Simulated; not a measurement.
# LiPdC4: a trial structure relaxed, part 2 of 2

The task: take a trial cell of LiPdC4 to zero force and stress.

DFT PBE, scalar-relativistic, plane waves, PAW. Earlier steps stand in the parts before.

## (4) Spin check on a coarse mesh

input.yaml reads:

```yaml
crystal:
  lattice:
    - [4.020091267, 0.0, 0.0]
    - [0.0, 4.020091267, 0.0]
    - [0.0, 0.0, 3.8204670806]
  atoms:
    - { symbol: Li, position: [0.0, 0.0, 0.0] }
    - { symbol: Pd, position: [0.5, 0.5, 0.5], spin: 1.0 }
    - { symbol: C, position: [0.5, 0.0, 0.1694512483] }
    - { symbol: C, position: [0.0, 0.5, 0.8305487517] }
    - { symbol: C, position: [0.5, 0.0, 0.8305487517] }
    - { symbol: C, position: [0.0, 0.5, 0.1694512483] }
basis:
  ecutwfc: 420
kpoints:
  mp_grid: { grid: [4, 4, 4] }
hamiltonian:
  xc: pbe
scf:
  occupations: { method: gaussian, width: 0.1 }
  lower_state_search: "off"
output:
  forces: true
  stress: true
  eigenvalues: true
  populations: true
magnetization:
  spin_polarized: true
```

The run is started by

```sh
> dft run input.yaml --threads 1 --pin off --max-ram 2048MiB --backend cpu --events-out ev --progress --plain --runs-dir out
```

The program printed, shortened:

```text
[...]
SCF converged after 19 iterations
Magnetization: 0.2982 μB (18.6491 up, 18.3509 down)
Absolute magnetization: 0.3071 μB (∫|ρ↑−ρ↓|, with the PAW one-centre terms)
Spin contamination: 0.0010 ħ² per cell (⟨S²⟩ above its minimum at these occupations)
Per-site moments (μB) at R_I (Å): [(-0.00113974450156241, 0.8710871107081586), (0.029750077542319186, 0.9792054205856447), (0.027579084286916376, 0.5340909056147995), (0.027579084286916404, 0.5340909056147995), (0.02757908428691635, 0.5340909056147995), (0.02757908428691637, 0.5340909056147995)]
Free energy (F): -8172.355191 eV
[...]
E sigma→0 (E₀):  -8172.347370 eV
Entropy (-TS):   -0.015644 eV (-2.607 meV/atom)
Fermi energy:    8.844252 eV
[...]
--- Forces (eV/Å), atoms counted from 1 ---
  atom   1  Li    -0.00000000     0.00000000     0.00000000
  atom   2  Pd     0.00000000     0.00000000     0.00000000
  atom   3  C      0.00000000     0.00000000     0.60505744
  atom   4  C      0.00000000     0.00000000    -0.60505744
  atom   5  C      0.00000000     0.00000000    -0.60505744
  atom   6  C      0.00000000     0.00000000     0.60505744
[...]
--- Stress (GPa, compression-positive) ---
       -0.813345       0.000000       0.000000
        0.000000      -0.813345       0.000000
        0.000000       0.000000      -0.696398
  P = ⅓ Tr σ = -0.7744 GPa (-7.744 kbar)
--- Band table (eV; the first three rows and the last of 36) ---
[... band rows left out ...]
[...]
--- Löwdin populations: 6 sites ---
  site symbol       q [e]    m [muB]
     0     Li      2.3528    -0.0014
     1     Pd     16.7237     0.0202
     2      C      4.4186     0.0691
     3      C      4.4186     0.0691
     4      C      4.4186     0.0691
     5      C      4.4186     0.0691
  spilling = 0.006729 (of n_electrons = 37.000000)
```

Run time: 8.8 s. Hardware: 1 thread of Arm Neoverse V1, shared host; peak memory 0.33 GiB.

Per atom:

| atom | moment in the atom's sphere (μB) | Löwdin electrons |
| --- | --- | --- |
| Li1 | 0.00 | 2.35 |
| Pd2 | 0.03 | 16.72 |
| C3 | 0.03 | 4.42 |
| C4 | 0.03 | 4.42 |
| C5 | 0.03 | 4.42 |
| C6 | 0.03 | 4.42 |

The Löwdin counts miss 0.25 of the 37 electrons, which the atomic orbitals do not span, so they are no charges.

The same cell is solved with trial moments on Pd. The largest site moment that stays is 0.03 μB and the cell's total 0.30 μB. The workflow keeps spin only above 0.25 μB on a site, so the next run goes without spin.

## (5) Relaxation on the finer mesh

The end of the coarse run is made exact in the group found at a tolerance of 0.06 Å and reduced to its primitive cell.

input.yaml reads:

```yaml
crystal:
  lattice:
    - [4.020091267, 0.0, 0.0]
    - [0.0, 4.020091267, 0.0]
    - [0.0, 0.0, 3.8204670806]
  atoms:
    - { symbol: Li, position: [0.0, 0.0, 0.0] }
    - { symbol: Pd, position: [0.5, 0.5, 0.5] }
    - { symbol: C, position: [0.5, 0.0, 0.1694512483] }
    - { symbol: C, position: [0.0, 0.5, 0.8305487517] }
    - { symbol: C, position: [0.5, 0.0, 0.8305487517] }
    - { symbol: C, position: [0.0, 0.5, 0.1694512483] }
basis:
  ecutwfc: 420
kpoints:
  mp_grid: { grid: [10, 10, 10] }
hamiltonian:
  xc: pbe
scf:
  occupations: { method: gaussian, width: 0.1 }
output:
  forces: true
  stress: true
  eigenvalues: true
  write_density: true
  write_potential: true
  elf: true
  volumetric_format: npy
relax:
  adjacent_minimum: "off"
  f_tol: 0.01
  max_steps: 80
  cell: { stress_tol: 0.05 }
```

The run is started by

```sh
> dft run input.yaml --threads 1 --pin off --max-ram 2048MiB --backend cpu --events-out ev --progress --plain --runs-dir out
```

The program printed:

```text
Warning: RAYON_NUM_THREADS=1 ignored (pool sized by the plan → 1); use --threads N
[... 10 set-up lines as earlier in the session ...]
Crystal: 6 atoms, lattice volume = 61.743 Å³
Basis set: ecut = 420 eV, 1229 PW (Γ), exchange–correlation on 54×54×54 points (8 copies of the dense FFT grid, shifted against one another)
Bands: 25, of which v1, the nominal top of the filled ones, is band 19 counted from 1 (18 counted from 0)
[... 1 set-up line as earlier in the session ...]
Space group: P4/mmm (ITA 123), of the structure as read, at distance tolerance 4.0e-5 Å
k-points: 126 of 1000
[... 10 set-up lines as earlier in the session ...]
SCF iter   1: F=—  HF=-8172.380604 eV  |F-HF|=—  |Δ(HF+E_count)|=         —  Δρ=1.77e-2  dr2=7.47e-2  ethr=1.77e-3  ⟨swp⟩=6.0  Hψ=14296  notcnv=0  defer=5
preconditioner: auto → LDOS  [metal: Δε(μ)=0.004 eV  Ē_g=9.274 eV  σ=0.100 eV  W_gap=0.02  n_scr=18 (ndim 8)  ℏωp=24.6 eV  f_vac=0.025  D(μ)=3.26/eV (n_scr^D=26)  β→1.0]
SCF iter   2: F=—  HF=-8172.371086 eV  |F-HF|=—  |Δ(HF+E_count)|=   9.52e-3  Δρ=6.70e-3  dr2=1.40e-2  ethr=2.02e-4  ⟨swp⟩=2.0  Hψ=6972  notcnv=0  defer=138
SCF iter   3: F=—  HF=-8172.366802 eV  |F-HF|=—  |Δ(HF+E_count)|=   4.28e-3  Δρ=1.05e-3  dr2=6.90e-4  ethr=3.79e-5  ⟨swp⟩=2.0  Hψ=5077  notcnv=0  defer=138
SCF iter   4: F=—  HF=-8172.366757 eV  |F-HF|=—  |Δ(HF+E_count)|=   4.55e-5  Δρ=2.91e-4  dr2=2.81e-5  ethr=1.86e-6  ⟨swp⟩=2.7  Hψ=4943  notcnv=0  defer=138
SCF iter   5: F=—  HF=-8172.366879 eV  |F-HF|=—  |Δ(HF+E_count)|=   1.22e-4  Δρ=1.03e-4  dr2=7.16e-6  ethr=7.59e-8  ⟨swp⟩=2.0  Hψ=5224  notcnv=0  defer=138
SCF iter   6: F=—  HF=-8172.366879 eV  |F-HF|=—  |Δ(HF+E_count)|=   1.40e-7  Δρ=2.49e-5  dr2=4.41e-7  ethr=1.93e-8  ⟨swp⟩=1.4  Hψ=3095  notcnv=0  defer=138
SCF iter   7: F=-8172.366879 eV  HF=-8172.366879 eV  |F-HF|=4.04e-9  |Δ(HF+E_count)|=   2.86e-8  Δρ=3.87e-6  dr2=8.50e-9  ethr=2.70e-10  ⟨swp⟩=12.5  Hψ=19897  notcnv=0
SCF 1 converged in 7 iterations: F = -8172.366879 eV  dr2 = 8.50e-9
relax step   1: F+E_penalty+E_count = -8172.36687898 eV  Δ(F+E_penalty+E_count) = +0.000e0 eV  max|allowed force component| = 3.294e-1 eV/Å  Δτ_max = 0.0000 Å  P = -0.169 GPa  Ω = 61.743 Å³  (7 SCF iters, dr2 threshold 1.00e-7 eV, accepted)
Crystal: 6 atoms, lattice volume = 61.146 Å³
Basis set: ecut = 420 eV, 1197 PW (Γ), exchange–correlation on 54×54×54 points (8 copies of the dense FFT grid, shifted against one another)
[... 2 set-up lines as earlier in the session ...]
iter 1 solved again at ethr=2.49e-5 eV; its pass at ethr=3.10e-3 eV (dr2=9.20e-3 eV) is discarded
SCF iter   1: F=—  HF=-8172.382781 eV  |F-HF|=—  |Δ(HF+E_count)|=         —  Δρ=3.58e-3  dr2=7.73e-3  ethr=2.49e-5  ⟨swp⟩=1.8  Hψ=16368  notcnv=0
preconditioner: auto → LDOS  [metal: Δε(μ)=0.005 eV  Ē_g=9.317 eV  σ=0.100 eV  W_gap=0.03  n_scr=18 (ndim 8)  ℏωp=24.7 eV  f_vac=0.026  D(μ)=2.94/eV (n_scr^D=26)  β→1.0]
SCF iter   2: F=—  HF=-8172.381905 eV  |F-HF|=—  |Δ(HF+E_count)|=   8.76e-4  Δρ=1.51e-3  dr2=1.13e-3  ethr=2.09e-5  ⟨swp⟩=2.0  Hψ=4566  notcnv=0
SCF iter   3: F=—  HF=-8172.381710 eV  |F-HF|=—  |Δ(HF+E_count)|=   1.96e-4  Δρ=3.11e-4  dr2=6.39e-5  ethr=3.06e-6  ⟨swp⟩=2.0  Hψ=4543  notcnv=0
SCF iter   4: F=—  HF=-8172.381855 eV  |F-HF|=—  |Δ(HF+E_count)|=   1.45e-4  Δρ=5.99e-5  dr2=1.93e-6  ethr=1.73e-7  ⟨swp⟩=2.8  Hψ=5129  notcnv=0
SCF iter   5: F=-8172.381855 eV  HF=-8172.381855 eV  |F-HF|=1.81e-8  |Δ(HF+E_count)|=   1.88e-7  Δρ=1.49e-5  dr2=9.60e-8  ethr=1.62e-9  ⟨swp⟩=10.1  Hψ=22372  notcnv=0
SCF 2 converged in 5 iterations: F = -8172.381855 eV  dr2 = 9.60e-8
relax step   2: F+E_penalty+E_count = -8172.38185500 eV  Δ(F+E_penalty+E_count) = -1.498e-2 eV  max|allowed force component| = 3.362e-1 eV/Å  Δτ_max = 0.0113 Å  P = +0.262 GPa  Ω = 61.146 Å³  energy of the carried Pulay correction = +1.210e-3 eV  (5 SCF iters, dr2 threshold 6.00e-7 eV, accepted)
Crystal: 6 atoms, lattice volume = 60.693 Å³
Basis set: ecut = 420 eV, 1189 PW (Γ), exchange–correlation on 54×54×54 points (8 copies of the dense FFT grid, shifted against one another)
iter 1 solved again at ethr=1.41e-5 eV; its pass at ethr=3.10e-3 eV (dr2=5.22e-3 eV) is discarded
SCF iter   1: F=—  HF=-8172.386371 eV  |F-HF|=—  |Δ(HF+E_count)|=         —  Δρ=3.35e-3  dr2=4.91e-3  ethr=1.41e-5  ⟨swp⟩=2.1  Hψ=16242  notcnv=0
preconditioner: auto → LDOS  [metal: Δε(μ)=0.007 eV  Ē_g=9.301 eV  σ=0.100 eV  W_gap=0.04  n_scr=18 (ndim 8)  ℏωp=24.8 eV  f_vac=0.025  D(μ)=2.37/eV (n_scr^D=18)  β→1.0]
SCF iter   2: F=—  HF=-8172.385065 eV  |F-HF|=—  |Δ(HF+E_count)|=   1.31e-3  Δρ=1.74e-3  dr2=1.51e-3  ethr=1.33e-5  ⟨swp⟩=2.0  Hψ=4859  notcnv=0
SCF iter   3: F=—  HF=-8172.384822 eV  |F-HF|=—  |Δ(HF+E_count)|=   2.43e-4  Δρ=4.32e-4  dr2=8.15e-5  ethr=4.09e-6  ⟨swp⟩=2.2  Hψ=5065  notcnv=0
SCF iter   4: F=—  HF=-8172.384965 eV  |F-HF|=—  |Δ(HF+E_count)|=   1.43e-4  Δρ=7.45e-5  dr2=1.42e-6  ethr=2.20e-7  ⟨swp⟩=2.9  Hψ=5968  notcnv=0
SCF iter   5: F=-8172.384966 eV  HF=-8172.384966 eV  |F-HF|=3.45e-8  |Δ(HF+E_count)|=   4.62e-7  Δρ=1.37e-5  dr2=2.90e-8  ethr=1.62e-9  ⟨swp⟩=10.4  Hψ=22515  notcnv=0
SCF 3 converged in 5 iterations: F = -8172.384966 eV  dr2 = 2.90e-8
relax step   3: F+E_penalty+E_count = -8172.38496555 eV  Δ(F+E_penalty+E_count) = -3.111e-3 eV  max|allowed force component| = 2.587e-1 eV/Å  Δτ_max = 0.0123 Å  P = -0.676 GPa  Ω = 60.693 Å³  energy of the carried Pulay correction = +2.138e-3 eV  (5 SCF iters, dr2 threshold 6.00e-7 eV, accepted)
[... 8 lines left out ...]
relax step   4: F+E_penalty+E_count = -8172.38665645 eV  Δ(F+E_penalty+E_count) = -1.691e-3 eV  max|allowed force component| = 1.894e-3 eV/Å  Δτ_max = 0.0041 Å  P = -0.019 GPa  Ω = 60.693 Å³  energy of the carried Pulay correction = +2.137e-3 eV  (5 SCF iters, dr2 threshold 6.00e-7 eV, accepted)
[... 9 lines left out ...]
relax step   5: F+E_penalty+E_count = -8172.38668065 eV  Δ(F+E_penalty+E_count) = -2.420e-5 eV  max|allowed force component| = 4.815e-4 eV/Å  Δτ_max = 0.0002 Å  P = -0.014 GPa  Ω = 60.686 Å³  energy of the carried Pulay correction = +2.152e-3 eV  (5 SCF iters, dr2 threshold 8.77e-9 eV, accepted)
[... 10 lines left out ...]
relax step   6: F+E_penalty+E_count = -8172.38529253 eV  Δ(F+E_penalty+E_count) = +1.388e-3 eV  max|allowed force component| = 1.344e-3 eV/Å  Δτ_max = 0.0000 Å  P = -0.047 GPa  Ω = 60.686 Å³  stress off target by 1.26e-1 GPa  SCF on the basis re-selected at this cell (its energy is not comparable with the rows above)  (5 SCF iters)
[... 9 lines left out ...]
relax step   7: F+E_penalty+E_count = -8172.38534696 eV  Δ(F+E_penalty+E_count) = -5.443e-5 eV  max|allowed force component| = 2.266e-3 eV/Å  Δτ_max = 0.0004 Å  P = -0.024 GPa  Ω = 60.663 Å³  energy of the carried Pulay correction = +3.731e-5 eV  (4 SCF iters, dr2 threshold 3.98e-8 eV, accepted)
[... 8 lines left out ...]
relax step   8: F+E_penalty+E_count = -8172.38537136 eV  Δ(F+E_penalty+E_count) = -2.440e-5 eV  max|allowed force component| = 2.919e-5 eV/Å  Δτ_max = 0.0001 Å  P = -0.000 GPa  Ω = 60.650 Å³  energy of the carried Pulay correction = +6.021e-5 eV  (4 SCF iters, dr2 threshold 7.25e-9 eV, accepted)
iter 1 solved again at ethr=7.88e-8 eV; its pass at ethr=3.10e-3 eV (dr2=2.92e-5 eV) is discarded
SCF iter   1: F=—  HF=-8172.385142 eV  |F-HF|=—  |Δ(HF+E_count)|=         —  Δρ=8.11e-6  dr2=1.51e-8  ethr=7.88e-8  ⟨swp⟩=3.7  Hψ=22573  notcnv=0
preconditioner: auto → LDOS  [metal: Δε(μ)=0.010 eV  Ē_g=9.335 eV  σ=0.100 eV  W_gap=0.06  n_scr=18 (ndim 8)  ℏωp=24.8 eV  f_vac=0.026  D(μ)=2.53/eV (n_scr^D=18)  β→1.0]
SCF iter   2: F=—  HF=-8172.385325 eV  |F-HF|=—  |Δ(HF+E_count)|=   1.84e-4  Δρ=7.56e-6  dr2=1.93e-8  ethr=4.09e-11  ⟨swp⟩=3.0  Hψ=7196  notcnv=0
SCF iter   3: F=—  HF=-8172.385325 eV  |F-HF|=—  |Δ(HF+E_count)|=   8.73e-9  Δρ=3.66e-6  dr2=3.33e-9  ethr=4.09e-11  ⟨swp⟩=2.0  Hψ=4768  notcnv=0
SCF iter   4: F=—  HF=-8172.385325 eV  |F-HF|=—  |Δ(HF+E_count)|=   4.38e-9  Δρ=1.89e-6  dr2=1.08e-9  ethr=9.01e-12  ⟨swp⟩=2.1  Hψ=4723  notcnv=0
SCF iter   5: F=-8172.385325 eV  HF=-8172.385325 eV  |F-HF|=3.18e-11  |Δ(HF+E_count)|=   1.23e-9  Δρ=3.32e-7  dr2=2.95e-11  ethr=1.00e-12  ⟨swp⟩=5.0  Hψ=15432  notcnv=0
SCF 9 converged in 5 iterations: F = -8172.385325 eV  dr2 = 2.95e-11
relax step   9: F+E_penalty+E_count = -8172.38532547 eV  Δ(F+E_penalty+E_count) = +4.589e-5 eV  max|allowed force component| = 1.363e-4 eV/Å  Δτ_max = 0.0000 Å  P = -0.001 GPa  Ω = 60.650 Å³  stress off target by 1.77e-3 GPa  SCF on the basis re-selected at this cell (its energy is not comparable with the rows above)  (5 SCF iters)
basis re-selected at this cell: Δ(F+E_penalty+E_count) = +4.589e-5 eV, ΔP = -0.000 GPa vs the last step (what re-selecting the basis moved, of the pressure what is left beyond the Pulay correction that the steps carried, after the strain that the cell walked since its last selection, with what the two solves' SCF thresholds leave and, on support functions, any second-order correction that the steps lacked; it is no measure of the basis error at this ecutwfc). This SCF's stress stands 1.77e-3 GPa from its target on what of the cell is left free (relax.cell.stress_tol is 5.00e-2 GPa) and its largest allowed force component is 1.36e-4 eV/Å (relax.f_tol is 1.00e-2 eV/Å): within both
SCF converged after 5 iterations
Free energy (F): -8172.385325 eV
Harris-Foulkes:  -8172.385325 eV  (|F-HF|=3.18e-11)
Internal energy: -8172.372658 eV  (E = F + TS)
E sigma→0 (E₀):  -8172.378992 eV
Entropy (-TS):   -0.012667 eV (-2.111 meV/atom)
Fermi energy:    9.194619 eV
--- Per-component energies (eV) ---
  E_band       = -375.400643
  E_kinetic    = 872.811882
  E_local      = -3184.212171  (includes V_loc(G=0)·N_el)
  E_nonlocal   = 295.160053
  E_hartree    = 1229.629296
  E_xc         = -366.155142
  E_vxc        = -456.183797  (∫ρ·V_xc dr)
  E_paw        = -4163.733753  (= ΣΔE_a)
  E_vpaw       = -362.235446  (= ΣTr[D̂ρ^β])
  E_aug_tail   = 0.000240  (compensation charges beyond the density's cutoff)
  E_ewald      = -2855.873063
  E_smearing   = -0.012667  (= −TS)
  E_closure    = -0.000000  (closes the sum)
  Σ components = -8172.385325   (vs F -8172.385325, Δ=0.00e0)
--- Forces (eV/Å), atoms counted from 1 ---
  atom   1  Li     0.00000000     0.00000000     0.00000000
  atom   2  Pd    -0.00000000     0.00000000     0.00000000
  atom   3  C      0.00000000     0.00000000     0.00013631
  atom   4  C      0.00000000     0.00000000    -0.00013631
  atom   5  C      0.00000000     0.00000000    -0.00013631
  atom   6  C      0.00000000     0.00000000     0.00013631
  max |Σ_I F_I| component: 5.92e-31 eV/Å
--- Stress (GPa, compression-positive) ---
       -0.000280       0.000000       0.000000
        0.000000      -0.000280       0.000000
        0.000000       0.000000      -0.001774
  P = ⅓ Tr σ = -0.0008 GPa (-0.008 kbar)
--- Band table (eV; the first three rows and the last of 126) ---
  k-point 0: bands = ["-76.3057", "-42.0543", "-42.0543", "-41.8163", "-35.4247", "-6.1953", "-4.2748", "2.6142", "3.1837", "3.8877", "3.8877", "4.1528", "5.2802", "5.2802", "5.9669", "6.3082", "6.7878", "7.5746", "7.5746", "9.7223", "13.7723", "13.7723", "15.4412", "16.2871", "16.2871"]
  k-point 1: bands = ["-76.3057", "-42.0543", "-42.0543", "-41.8168", "-35.4246", "-6.1517", "-4.2474", "2.0169", "2.9517", "3.7670", "3.7670", "4.7721", "5.4427", "5.4427", "5.9719", "6.4035", "7.0670", "7.6865", "7.6865", "9.7328", "13.4134", "13.4134", "15.4595", "15.9853", "15.9853"]
  k-point 2: bands = ["-76.3057", "-42.0542", "-42.0542", "-41.8180", "-35.4245", "-6.0316", "-4.1724", "1.1031", "2.4463", "3.5253", "3.5253", "5.6649", "5.8068", "5.8068", "5.9848", "6.7431", "7.6942", "8.0080", "8.0080", "9.7703", "12.5642", "12.5642", "15.3294", "15.3294", "15.5221"]
  k-point 125: bands = ["-76.3055", "-42.0561", "-42.0561", "-41.8207", "-35.4230", "-4.9945", "-4.9945", "1.7452", "1.7452", "3.7190", "4.4617", "4.8554", "5.3272", "5.4052", "5.4052", "6.3942", "7.2316", "8.6127", "8.6874", "9.8618", "10.8194", "10.8194", "14.7886", "16.3836", "20.6973"]
--- Relaxed structure (7 steps of the walk, 7 accepted, 2 SCFs on fresh bases) ---
  F+E_penalty+E_count = -8172.38532547 eV   max|allowed force component| = 1.363e-4 eV/Å   (the final SCF, on the basis selected at the relaxed cell)
  cell:  # Å, volume = 60.6499 Å³
    - [4.029606355653976, -1.5303954516985586e-35, 0.0]
    - [9.182372710191352e-36, 4.029606355653976, 0.0]
    - [0.0, 0.0, 3.735123856770607]
  atoms:
    - { symbol: Li, position: [-1.6803534432606237e-36, 2.3782264510185156e-37, 1.1233269411518636e-19] }
    - { symbol: Pd, position: [0.5, 0.5, 0.5] }
    - { symbol: C, position: [0.5, 1.2086068849438366e-37, 0.17460447159624898] }
    - { symbol: C, position: [-1.3060751821167259e-36, 0.5, 0.8253955284037511] }
    - { symbol: C, position: [0.5, -4.405567032214624e-37, 0.8253955284037511] }
    - { symbol: C, position: [-1.3060751821167259e-36, 0.5, 0.17460447159624898] }
```

It took 1.9 min on 1 thread of Arm Neoverse V1, shared host; peak memory 0.44 GiB.

Step by step:

```csv
step,energy from step 1 (eV/cell),largest force component (eV/Å),pressure (GPa),volume (Å³)
1,0.0000,0.3294,-0.17,61.74
2,-0.0150,0.3362,0.26,61.15
3,-0.0181,0.2587,-0.68,60.69
4,-0.0198,0.0019,-0.02,60.69
5,-0.0198,0.0005,-0.01,60.69
6,-0.0184,0.0013,-0.05,60.69
7,-0.0185,0.0023,-0.02,60.66
8,-0.0185,0.0000,0.00,60.65
9,-0.0184,0.0001,0.00,60.65
```

Step 1 is the start. Steps 6, 9 each repeat the geometry before them on a plane-wave basis chosen anew, so the energy can jump there without any move.

|  | before | after | change |
| --- | --- | --- | --- |
| a (Å) | 4.020 | 4.030 | +0.2 % |
| b (Å) | 4.020 | 4.030 | +0.2 % |
| c (Å) | 3.820 | 3.735 | -2.2 % |
| volume (Å³/atom) | 10.29 | 10.11 | -1.8 % |
| shortest distance (Å) | 1.295 | 1.304 | +0.7 % |
| space group (0.01 Å) | P4/mmm | P4/mmm | same |

Forces and stress were held to the start's 16 operations: a distortion of lower symmetry was not tested.

Density in a lattice plane of the grid's cell (edges 4.03 and 3.74 Å, at 0.000 of the third edge), which holds Li and C.

Values in e/Å³, 12 rows by 12 columns:
```
4.41 1.67 0.21 0.33 0.85 1.77 2.19 1.77 0.85 0.33 0.21 1.67
0.31 0.13 0.12 0.31 0.86 1.62 1.72 1.62 0.86 0.31 0.12 0.13
0.03 0.04 0.09 0.25 0.68 1.40 1.66 1.40 0.68 0.25 0.09 0.04
0.02 0.03 0.06 0.16 0.40 0.83 1.06 0.83 0.40 0.16 0.06 0.03
0.02 0.02 0.04 0.09 0.19 0.34 0.42 0.34 0.19 0.09 0.04 0.02
0.01 0.02 0.03 0.07 0.13 0.22 0.26 0.22 0.13 0.07 0.03 0.02
0.02 0.02 0.04 0.09 0.19 0.34 0.42 0.34 0.19 0.09 0.04 0.02
0.02 0.03 0.06 0.16 0.40 0.83 1.06 0.83 0.40 0.16 0.06 0.03
0.03 0.04 0.09 0.25 0.68 1.40 1.66 1.40 0.68 0.25 0.09 0.04
0.31 0.13 0.12 0.31 0.86 1.62 1.72 1.62 0.86 0.31 0.12 0.13
4.41 1.67 0.21 0.33 0.85 1.77 2.19 1.77 0.85 0.33 0.21 1.67
9.48 3.85 0.34 0.33 0.80 1.75 2.30 1.75 0.80 0.33 0.34 3.85
```
Columns run along the first of these edges and rows up along the second, over one cell in 12 and 12 even steps from the bottom left corner. Atoms in the plane (fractional): Li at (1.00, 0.00), C at (0.50, 0.17), C at (0.50, 0.83).

ELF in the same plane.

Values, 12 rows by 12 columns:
```
0.90 0.49 0.08 0.58 0.82 0.70 0.53 0.70 0.82 0.58 0.08 0.49
0.22 0.05 0.13 0.66 0.78 0.40 0.06 0.40 0.78 0.66 0.13 0.05
0.01 0.02 0.21 0.65 0.80 0.64 0.42 0.64 0.80 0.65 0.21 0.02
0.00 0.02 0.15 0.48 0.73 0.80 0.80 0.80 0.73 0.48 0.15 0.02
0.00 0.01 0.05 0.17 0.36 0.52 0.58 0.52 0.36 0.17 0.05 0.01
0.01 0.01 0.03 0.07 0.14 0.21 0.24 0.21 0.14 0.07 0.03 0.01
0.00 0.01 0.05 0.17 0.36 0.52 0.58 0.52 0.36 0.17 0.05 0.01
0.00 0.02 0.15 0.48 0.73 0.80 0.80 0.80 0.73 0.48 0.15 0.02
0.01 0.02 0.21 0.65 0.80 0.64 0.42 0.64 0.80 0.65 0.21 0.02
0.22 0.05 0.13 0.66 0.78 0.40 0.06 0.40 0.78 0.66 0.13 0.05
0.90 0.49 0.08 0.58 0.82 0.70 0.53 0.70 0.82 0.58 0.08 0.49
0.95 0.77 0.10 0.53 0.84 0.88 0.86 0.88 0.84 0.53 0.10 0.77
```
Columns run along the first of these edges and rows up along the second, over one cell in 12 and 12 even steps from the bottom left corner. Atoms in the plane (fractional): Li at (1.00, 0.00), C at (0.50, 0.17), C at (0.50, 0.83).

Both are smooth fields of the valence electrons: close to the nuclei they are not physical.

The highest ELF values outside the cores: 0.88 between the atoms, 0.8 Å from C; 0.84 in the shell around C, 0.7 Å from C.

## (6) Outcome

What follows sums up all 2 parts. Changes of volume or cell count from the first structure of part 1.

| quantity | value |
| --- | --- |
| symmetry at the end (tolerance 0.05 Å) | space group P4/mmm (No. 123) |
| conventional cell | a = 4.030 Å, b = 4.030 Å, c = 3.735 Å, α = 90.00°, β = 90.00°, γ = 90.00° |
| volume | 10.11 Å³/atom |
| energy over the elements | +1.49 eV/atom |
| gap on the mesh | none (metal) |

What this shows: The space group P4/mmm (No. 123) is kept, and the volume per atom shrinks by 9.8 % from the first guess. With a positive formation energy it can't be a ground state. No finished test with a distortion of lower symmetry is shown, so the end may be a saddle point. Other magnetic orders were not searched.
